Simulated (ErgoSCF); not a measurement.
# BH3Te (SMILES B[TeH]): UBHLYP/3-21G

Aim: the vertical electron affinity of BH3Te at UBHLYP/3-21G, from 2 runs. 

The results are computed with ErgoSCF 3.8.

3 further runs of the same task are left out: 3 set aside as unsound or not needed.

## Step 1: The molecule

BH3Te has 5 atoms, charge 0, and is taken as a singlet. SMILES: `B[TeH]`. Geometry: a GFN2-xTB relaxation, a rough one for these elements and not checked as a minimum.

Bond lengths: B1–Te2 2.079 Å, B1–H3 1.165 Å, B1–H4 1.167 Å, Te2–H5 1.644 Å. Angles: B1–Te2–H5 95.8°, Te2–B1–H3 122.4°, Te2–B1–H4 118.1°, H3–B1–H4 119.5°.

## Step 2: The energy at UBHLYP/3-21G

The input, molecule.xyz:

```xyz
5

B     -0.072980    -0.674110     0.194670
Te     0.165810     1.354620     0.582320
H     -0.147090    -1.099140    -0.887460
H     -0.135340    -1.403480     1.103750
H      0.189600     1.822100    -0.993270
```

The basis set 3-21G is read from a file made from the Basis Set Exchange's data (not shown).

Run with:

```console
ergo -m molecule.xyz -e 'set_nthreads(1)' -e 'charge = 0' -e 'scf.force_unrestricted = 1' -e 'tmpdir = "."' -e 'scf.starting_guess_disturbance = 0.1' -e 'scf.output_mulliken_pop = 1' -e 'basis = "3-21G"' -e 'scf.max_number_of_iterations = 100' -e 'scf.use_diagonalization = 1' -e 'run "BHandHLYP"'
```

Output:

```text
[...]
INDF Weighted mixed functional:
[...]
INSC Energy   1 =      -5347.61386261259
[...]
INDE E_LUMO =         -0.01590241219
[...]
INSC Energy  19 =      -6611.81559912629  ( diff     -0.000000000015461 )
[...]
RESC CONVERGED after  19 iterations.
RESC FINAL ENERGY:      -6611.81559912629
RESC FINAL <S2> =          0.00000000001
[...]
INSC SCF: dipole_moment_x [atomic units] =       0.00919635
INSC SCF: dipole_moment_y [atomic units] =       0.11276240
INSC SCF: dipole_moment_z [atomic units] =      -0.17734920
[...]
```

Wall time 11 s (1 thread of AMD EPYC 9R45 (Zen 5), shared host); peak memory 0.26 GiB.

## Step 3: The doublet anion at the same level

molecule.xyz: that of step 2 with these lines changed.

```diff
@@ -1,3 +1,3 @@
 5
-
+BH3Te
 B     -0.072980    -0.674110     0.194670
```

The basis set 3-21G is read from a file made from the Basis Set Exchange's data (not shown).

Run with:

```console
ergo -m molecule.xyz -e 'set_nthreads(1)' -e 'basis = "3-21G"' -e 'scf.output_mulliken_pop = 1' -e 'scf.max_number_of_iterations = 100' -e 'charge = -1' -e 'scf.use_diagonalization = 1' -e 'tmpdir = "."' -e 'spin_polarization = 1' -e 'scf.starting_guess_disturbance = 0.1' -e 'run "BHandHLYP"'
```

Output:

```text
[...]
INDF Weighted mixed functional:
[...]
INSC Energy   1 =      -5412.32943180472
[...]
INDE E_LUMO =          0.24200920651
[...]
INSC Energy  19 =      -6611.79003690247  ( diff     -0.000000000008185 )
[...]
RESC CONVERGED after  19 iterations.
RESC FINAL ENERGY:      -6611.79003690247
RESC FINAL <S2> =          0.75478559724
[...]
INSC SCF: dipole_moment_x [atomic units] =      -0.02731418
INSC SCF: dipole_moment_y [atomic units] =      -0.11631844
INSC SCF: dipole_moment_z [atomic units] =      -0.70139720
[...]
```

Run time: 11 s. Hardware: 1 thread of AMD EPYC 9R45 (Zen 5), shared host; peak memory 0.27 GiB.

## Step 4: What came out

At UBHLYP/3-21G:

```
                                         quantity           value
                      singlet BH3Te: total energy  -6611.81560 Eh
                     singlet BH3Te: dipole moment          0.53 D
                      doublet anion: total energy  -6611.79004 Eh
                              doublet anion: ⟨S²⟩           0.755
vertical electron affinity (to the doublet anion)       -0.696 eV
```

**Reading.** The anion lies 0.70 eV (67.1 kJ/mol) above the neutral: the electron isn't bound at this level, and such a value depends on the basis. Without diffuse functions anions come out too high. Mulliken charges (singlet BH3Te) run from -0.39 on B1 to +0.38 on Te2; they depend strongly on the basis. Relativity is left out (singlet BH3Te) although the molecule holds a heavy atom. Relativity is left out (doublet anion) although the molecule holds a heavy atom.
